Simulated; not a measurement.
# GaCl (SMILES [Cl][Ga]) at 3 levels

Wanted: a comparison of 3 runs (BHLYP/STO-3G, UPBE0/STO-3G, revPBE/STO-3G) of GaCl. 

The results are computed with an electronic-structure code.

45 further runs of the same task are left out: 20 that didn't finish, 25 set aside as unsound or not needed.

### Step 1. The structure to begin with

GaCl has 2 atoms, charge 0, and is taken as a singlet. SMILES: `[Cl][Ga]`. The Ga2–Cl1 distance was set to 2.770 Å, away from the relaxed value.

Bond lengths: Cl1–Ga2 2.770 Å.

### Step 2. The energy at BHLYP/STO-3G (run 1)

Contents of input.yaml:

```yaml
crystal:
  periodic: [false, false, false]
  atoms:
    - {symbol: Cl, position_ang: [-0.000000, 0.000000, -0.577440]}
    - {symbol: Ga, position_ang: [0.000000, -0.000000, 2.192160]}
basis:
  gaussian: {orbitals: STO-3G}
hamiltonian: {xc: {name: BHLYP}}
accuracy: high
```

Run with:

```bash
$ dft run input.yaml --threads 1 --pin off --max-ram 3480MiB --events-out events.jsonl --progress --plain --runs-dir runs
```

What it wrote:

```text
Warning: RAYON_NUM_THREADS=1 ignored (pool sized by the plan → 1); use --threads N
Functional definition: BHLYP
  name "BHLYP"
  parameter a = 0.5
  exchange = (1 - a)*b88_x + a*exact_x
  correlation = lyp_c
352 factors; integrals over basis functions are off by at most 6.1e-9 eV
mean field evaluation 1: about -63841.0560 eV, gradient 2.3e1 eV
mean field evaluation 2: about -63942.2384 eV, gradient 4.6e1 eV
mean field evaluation 4: about -64141.9581 eV, gradient 4.6e1 eV
mean field evaluation 8: about -64143.5863 eV, gradient 3.5e1 eV
mean field evaluation 16: about -64147.4558 eV, gradient 3.7e0 eV
mean field evaluation 32: about -64147.6526 eV, gradient 6.8e-1 eV
mean field evaluation 64: about -64111.5368 eV, gradient 7.1e1 eV
mean field evaluation 96: about -64139.0345 eV, gradient 1.6e-3 eV
mean field evaluation 128: about -64147.6498 eV, gradient 1.7e-1 eV
mean field evaluation 160: about -64147.6295 eV, gradient 1.6e-1 eV
mean field evaluation 192: about -64147.6294 eV, gradient 9.0e-1 eV
mean field evaluation 224: about -64145.4219 eV, gradient 1.7e1 eV
mean field -64147.66119310 eV, -2357.3830680001 hartree, gradient 2.5e-8 eV, S^2 0.000000; 13 other end points of the search recorded, 0 dependent functions left out
reference -64147.66121087 eV, -2357.3830686530 hartree; 24, 24 occupied and 3, 3 virtual orbitals, 352 factors
Total energy: -64147.66121087 eV, -2357.3830686530 hartree
```

Run time: 8.7 s. Hardware: 1 thread of Arm Neoverse V2, shared host.

### Step 3. A single-point energy at UPBE0/STO-3G (run 2)

Contents of in.yaml:

```yaml
crystal:
  periodic: [false, false, false]
  atoms:
    - {symbol: Cl, position_ang: [-0.000000, 0.000000, -0.577440]}
    - {symbol: Ga, position_ang: [0.000000, -0.000000, 2.192160]}
basis:
  gaussian:
    orbitals: STO-3G
magnetization:
  spin_polarized: true
  initial_magnetization: 0
hamiltonian:
  xc: {name: PBE0}
accuracy: high
```

Run with:

```bash
$ dft run in.yaml --threads 1 --pin off --max-ram 3480MiB --events-out events.jsonl --progress --plain --runs-dir runs
```

What it wrote (excerpt; [...] marks lines left out):

```text
Warning: RAYON_NUM_THREADS=1 ignored (pool sized by the plan → 1); use --threads N
Functional definition: PBE0
  name "PBE0"
[...]
352 factors; integrals over basis functions are off by at most 6.1e-9 eV
[...]
mean field -64138.03245316 eV, -2357.0292183338 hartree, gradient 2.0e-8 eV, S^2 0.818490; 16 other end points of the search recorded, 0 dependent functions left out
reference -64138.03245448 eV, -2357.0292183823 hartree; 24, 24 occupied and 3, 3 virtual orbitals, 352 factors
Total energy: -64138.03245448 eV, -2357.0292183823 hartree
```

Wall time 25 s (1 thread of Arm Neoverse V2, shared host); peak memory 0.13 GiB.

### Step 4. The energy at revPBE/STO-3G (run 3)

Contents of run.yaml:

```yaml
crystal:
  periodic: [false, false, false]
  atoms:
    - {symbol: Cl, position_ang: [-0.000000, 0.000000, -0.577440]}
    - {symbol: Ga, position_ang: [0.000000, -0.000000, 2.192160]}
basis:
  gaussian: {orbitals: STO-3G}
hamiltonian: {xc: {name: revPBE}}
accuracy: high
```

Run with:

```bash
$ dft run run.yaml --threads 1 --pin off --max-ram 3480MiB --events-out events.jsonl --progress --plain --runs-dir runs
```

What it wrote (excerpt; [...] marks lines left out):

```text
Warning: RAYON_NUM_THREADS=1 ignored (pool sized by the plan → 1); use --threads N
Functional definition: revPBE
  name "revPBE"
[...]
352 factors; integrals over basis functions are off by at most 6.1e-9 eV
[...]
mean field -64140.15441712 eV, -2357.1071990710 hartree, gradient 3.6e-8 eV, S^2 0.000000; 13 other end points of the search recorded, 0 dependent functions left out
reference -64140.15441922 eV, -2357.1071991483 hartree; 24, 24 occupied and 3, 3 virtual orbitals, 352 factors
Total energy: -64140.15441922 eV, -2357.1071991483 hartree
```

Wall time 12 s (1 thread of Arm Neoverse V2, shared host).

### Step 5. Overview of the runs

```tsv
run	level	energy (Eh)	wall time
1	BHLYP/STO-3G	-2357.383069	8.7 s
2	UPBE0/STO-3G	-2357.029218	25 s
3	revPBE/STO-3G	-2357.107199	12 s
```

### Step 6. Outcome

```
           quantity           value
run 3: total energy  -2357.10720 Eh
```

**Reading.** Totals of different functionals can't be ranked against each other. In runs 1, 2, 3 the basis is minimal, so the values are rough. Spin contamination of the reference: run 2 ⟨S²⟩ = 0.82. Where it is this large, the reference is a mixture of spin states, and values that rest on it are in doubt. All runs together took 46 s, the longest 25 s.
